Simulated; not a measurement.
# VW5O18: the cost of one run

Program: an electronic-structure code. Level of theory: DFT, PBE, plane-wave PAW, default files, scalar-relativistic, as far as a step names no other. These are calculated values, not measurements.

## (1) The starting structure

Symmetry: Immm, No. 71, orthorhombic system. The conventional cell has a = 7.403 Å, b = 7.613 Å, c = 12.822 Å, α = 90.00°, β = 90.00°, γ = 90.00°. V (site symmetry mmm) has 6 O at 1.90 to 1.91 Å as nearest neighbours. W (site symmetry mmm) is surrounded by 6 O at 1.90 to 1.91 Å. W (site symmetry m) is surrounded by 6 O at 1.90 to 1.91 Å. O (site symmetry m) is surrounded by 1 V at 1.91 Å and 1 W at 1.91 Å. Around O (site symmetry m) lie 2 W at 1.91 Å. O (site symmetry mm2) has 2 W at 1.91 Å as nearest neighbours. O (site symmetry -1) is surrounded by 2 W at 1.90 Å. Only part of the 9 independent sites is listed.

Structure file:

```xyz
24
Lattice="-3.7015 6.4111 3.8064 7.4029 0.0000 3.8064 3.7015 6.4111 0.0000" Properties=species:S:1:pos:R:3 pbc="T T T"
V     1.8507    3.2056    0.0000
W     1.8507    3.2056    3.8064
W     5.5522    3.2056    3.8064
W     1.8507    9.6167    3.8064
W     0.0000    6.4111    3.8064
W     7.4029    6.4111    3.8064
O     7.4029    2.7469    3.8064
O     3.7015    9.1580    3.8064
O     8.7255    5.0377    3.8064
O     1.3226    5.0377    3.8064
O     0.0000   10.0754    3.8064
O     3.7015    3.6642    3.8064
O     1.3226    7.7846    3.8064
O     5.0241    1.3734    3.8064
O    -1.8507    3.2056    1.9032
O     5.5522    3.2056    1.9032
O     3.7015    0.0000    1.9032
O     0.0000    6.4111    1.9032
O     1.8507    3.2056    1.9032
O     5.5522    9.6167    5.7096
O     6.0803    5.0377    3.8064
O    -1.3226    5.0377    3.8064
O    -1.3226    7.7846    3.8064
O     6.0803    7.7846    3.8064
```

Atom 1 of the input is the impurity.

## (2) Gradients at the starting positions

input.yaml reads:

```yaml
crystal:
  lattice:
    - [-3.7014676423, 6.411130019, 3.80639012]
    - [7.4029352846, 0.0, 3.80639012]
    - [3.7014676423, 6.411130019, 0.0]
  atoms:
    - { symbol: V, position: [0.0, 0.0, 0.5] }
    - { symbol: W, position: [0.5, 0.5, 0.0] }
    - { symbol: W, position: [0.25, 0.75, 0.25] }
    - { symbol: W, position: [0.75, 0.25, 0.75] }
    - { symbol: W, position: [0.75, 0.25, 0.25] }
    - { symbol: W, position: [0.25, 0.75, 0.75] }
    - { symbol: O, position: [0.10711388, 0.89288612, 0.32134164] }
    - { symbol: O, position: [0.60711388, 0.39288612, 0.82134164] }
    - { symbol: O, position: [0.10711388, 0.89288612, 0.67865836] }
    - { symbol: O, position: [0.60711388, 0.39288612, 0.17865836] }
    - { symbol: O, position: [0.89288612, 0.10711388, 0.67865836] }
    - { symbol: O, position: [0.39288612, 0.60711388, 0.17865836] }
    - { symbol: O, position: [0.71422776, 0.28577224, 0.5] }
    - { symbol: O, position: [0.21422776, 0.78577224, 0.0] }
    - { symbol: O, position: [0.5, 0.0, 0.0] }
    - { symbol: O, position: [0.0, 0.5, 0.5] }
    - { symbol: O, position: [0.0, 0.5, 0.0] }
    - { symbol: O, position: [0.5, 0.0, 0.5] }
    - { symbol: O, position: [0.25, 0.25, 0.25] }
    - { symbol: O, position: [0.75, 0.75, 0.75] }
    - { symbol: O, position: [0.28577224, 0.71422776, 0.5] }
    - { symbol: O, position: [0.78577224, 0.21422776, 0.0] }
    - { symbol: O, position: [0.89288612, 0.10711388, 0.32134164] }
    - { symbol: O, position: [0.39288612, 0.60711388, 0.82134164] }
total_charge: -1
kpoints:
  mp_grid: { grid: [4, 4, 4] }
scf:
  occupations: { method: fermi_dirac, width: 0.01 }
hamiltonian:
  xc: pbe
  pseudopotentials: { kind: paw }
output:
  forces: true
  stress: true
  populations: true
  efg:
    quadrupole_moments_barn: { V: -0.052, O: -0.02558 }
    contact_densities: true
```

Run with:

```
> dft run input.yaml --threads 1 --pin off --max-ram 3072MiB --backend cpu --events-out ev --progress --plain --runs-dir out
```

What time and memory should one allow on 1 thread of Arm Neoverse V2, shared host?

About 96 s, with a peak of 1 GiB.
